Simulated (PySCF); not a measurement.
# C7H9N (3,4-Dimethylpyridine): levels of theory compared

Wanted: a comparison of 6 runs (B2PLYP/def2-SVP, B3LYP/def2-SVP, BHLYP/def2-SVP, CAM-B3LYP/def2-SVP, M06-2X/def2-SVP, PBE0/def2-SVP) of C7H9N (3,4-Dimethylpyridine). 

Program for the calculation: PySCF 2.14.0.

1 further run of the same task is left out (set aside as unsound or not needed).

**1. The molecule**

C7H9N has 17 atoms, charge 0, and is taken as a singlet. As SMILES, `Cc1ccncc1C`. The coordinates come from a PBE0-D4/def2-TZVP relaxation.

Some bond lengths: C1–C2 1.494 Å, C2–C3 1.388 Å, C3–C4 1.386 Å, C4–N5 1.326 Å, N5–C6 1.327 Å, C2–C7 1.399 Å, C6–C7 1.390 Å, C7–C8 1.495 Å, C1–H9 1.094 Å, C1–H10 1.090 Å, C1–H11 1.094 Å, C3–H12 1.085 Å, C4–H13 1.087 Å, C6–H14 1.088 Å, C8–H15 1.091 Å, C8–H16 1.094 Å. Some angles: C1–C2–C3 121.3°, C1–C2–C7 121.2°, C3–C2–C7 117.6°, C2–C3–C4 119.8°, C3–C4–N5 123.2°, C4–N5–C6 116.8°, N5–C6–C7 125.0°, C2–C7–C6 117.6°, C2–C7–C8 121.8°, C6–C7–C8 120.6°.

**2. The energy at B2PLYP/def2-SVP (run 1)**

Input file mol.xyz:

```xyz
17

C      0.799750    -1.773230     0.131660
C      0.550020    -0.323530    -0.130880
C      1.524130     0.483670    -0.701340
C      1.259510     1.824310    -0.930160
N      0.102370     2.398660    -0.629880
C     -0.826840     1.623690    -0.084440
C     -0.675170     0.269670     0.190870
C     -1.789840    -0.510760     0.809020
H      0.696250    -2.005520     1.195740
H      1.801410    -2.065360    -0.184390
H      0.077620    -2.401160    -0.398440
H      2.490350     0.069050    -0.967980
H      2.016280     2.463900    -1.376520
H     -1.771110     2.108690     0.156230
H     -2.659870     0.123940     0.982310
H     -2.101800    -1.341840     0.169280
H     -1.493040    -0.944180     1.768920
```

Input file calc.py:

```python
from pyscf import gto, dft, mp

mol = gto.M(
    atom='mol.xyz',
    spin=0,
    basis='def2-svp',
    max_memory=1860,
    charge=0,
    verbose=3,
)

ks = dft.RKS(mol, xc='0.53*HF + 0.47*B88, 0.73*LYP')
ks.conv_tol = 1e-10
ks.grids.level = 5
ks.kernel()
if not ks.converged:
    ks = ks.newton().run(ks.mo_coeff, ks.mo_occ)

pt = mp.MP2(ks, frozen=8).run()
e_final = ks.e_tot + 0.27 * pt.e_corr
print('PT2 part  %.8f' % (0.27 * pt.e_corr))
print('E(%s) = %.9f' % ('B2PLYP', e_final))
```

The run is started by

```bash
OMP_NUM_THREADS=1 python calc.py
```

Standard output:

```text
converged SCF energy = -325.953453569582
E(RMP2) = -327.298106575038  E_corr = -1.34465300545582
E(SCS-RMP2) = -327.265423399158  E_corr = -1.31196982957568
PT2 part  -0.36305631
E(B2PLYP) = -326.316509881
```

Run time: 70 s. Hardware: 1 thread of Intel Xeon at 2.70GHz, shared host; peak memory 1.2 GiB.

**3. A single-point energy at B3LYP/def2-SVP (run 2)**

Input file run.py:

```python
from pyscf import gto, dft

system = gto.M(
    atom='''
C      1.511308    -3.350919     0.248801
C      1.039387    -0.611383    -0.247327
C      2.880188     0.914004    -1.325341
C      2.380129     3.447446    -1.757748
N      0.193451     4.532810    -1.190301
C     -1.562501     3.068329    -0.159568
C     -1.275886     0.509602     0.360692
C     -3.382307    -0.965197     1.528826
H      1.315722    -3.789884     2.259621
H      3.404172    -3.902965    -0.348447
H      0.146681    -4.537535    -0.752942
H      4.706079     0.130486    -1.829217
H      3.810217     4.656096    -2.601246
H     -3.346913     3.984847     0.295232
H     -5.026426     0.234213     1.856297
H     -3.971826    -2.535710     0.319893
H     -2.821437    -1.784242     3.342774
''',
    max_memory=1860,
    verbose=3,
    unit='bohr',
    basis='def2-svp',
)

mf = dft.RKS(system)
mf.xc = 'b3lyp'
mf.grids.level = 5
mf.conv_tol = 1e-10
mf.kernel()
if not mf.converged:
    mf = mf.newton().run(mf.mo_coeff, mf.mo_occ)

energy = mf.e_tot
print('E = %.10f Eh' % energy)
```

The run is started by

```bash
OMP_NUM_THREADS=1 python run.py
```

Standard output:

```text
converged SCF energy = -326.683485044333
E = -326.6834850443 Eh
```

It took 76 s on 1 thread of Intel Xeon at 2.70GHz, shared host; peak memory 1.2 GiB.

Runs 3 to 5 aren't shown in full; the table further down has their settings and results.

**4. A single-point energy at PBE0/def2-SVP (run 6)**

Input file input.py:

```python
from pyscf import gto, dft

mol = gto.M(
    atom='''
C      1.511308    -3.350919     0.248801
C      1.039387    -0.611383    -0.247327
C      2.880188     0.914004    -1.325341
C      2.380129     3.447446    -1.757748
N      0.193451     4.532810    -1.190301
C     -1.562501     3.068329    -0.159568
C     -1.275886     0.509602     0.360692
C     -3.382307    -0.965197     1.528826
H      1.315722    -3.789884     2.259621
H      3.404172    -3.902965    -0.348447
H      0.146681    -4.537535    -0.752942
H      4.706079     0.130486    -1.829217
H      3.810217     4.656096    -2.601246
H     -3.346913     3.984847     0.295232
H     -5.026426     0.234213     1.856297
H     -3.971826    -2.535710     0.319893
H     -2.821437    -1.784242     3.342774
''',
    verbose=3,
    unit='bohr',
    basis='def2-svp',
    max_memory=1860,
)

mf = dft.RKS(mol)
mf.xc = 'pbe0'
mf.conv_tol = 1e-10
mf.grids.level = 5
mf.kernel()
if not mf.converged:
    mf = mf.newton().run(mf.mo_coeff, mf.mo_occ)

energy = mf.e_tot
print('E(%s) = %.9f' % ('PBE0', energy))
```

The run is started by

```bash
OMP_NUM_THREADS=1 python input.py
```

Standard output:

```text
converged SCF energy = -326.295124778392
E(PBE0) = -326.295124778
```

It took 80 s on 1 thread of Intel Xeon at 2.70GHz, shared host; peak memory 1.2 GiB.

**5. Overview of the runs**

```tsv
run	level	frozen core orbitals	energy (Eh)	dipole moment (D)	HOMO energy (eV)	LUMO energy (eV)	wall time
1	B2PLYP/def2-SVP	8	-326.316510	2.90	-7.89	1.03	70 s
2	B3LYP/def2-SVP	–	-326.683485	2.85	-6.75	-0.56	76 s
3	BHLYP/def2-SVP	–	-326.475887	2.91	-8.00	0.69	86 s
4	CAM-B3LYP/def2-SVP	–	-326.493216	2.88	-8.39	0.77	2.4 min
5	M06-2X/def2-SVP	–	-326.524261	2.90	-8.30	0.47	2.6 min
6	PBE0/def2-SVP	–	-326.295125	2.93	-7.06	-0.42	80 s
```

**6. Summary of results**

| quantity | value |
| --- | --- |
| run 6: total energy | -326.29512 Eh |
| run 6: dipole moment | 2.93 D |
| run 6: HOMO energy | -7.06 eV |
| run 6: LUMO energy | -0.42 eV |
| run 6: HOMO–LUMO gap | 6.64 eV |

**Reading.** The dipole moment (its size) runs from 2.85 D (B3LYP/def2-SVP) to 2.93 D (PBE0/def2-SVP). The HOMO–LUMO gap runs from 6.19 eV (B3LYP/def2-SVP) to 9.16 eV (CAM-B3LYP/def2-SVP). Totals of different functionals can't be ranked against each other. All runs together took 10 min, the longest 2.6 min.
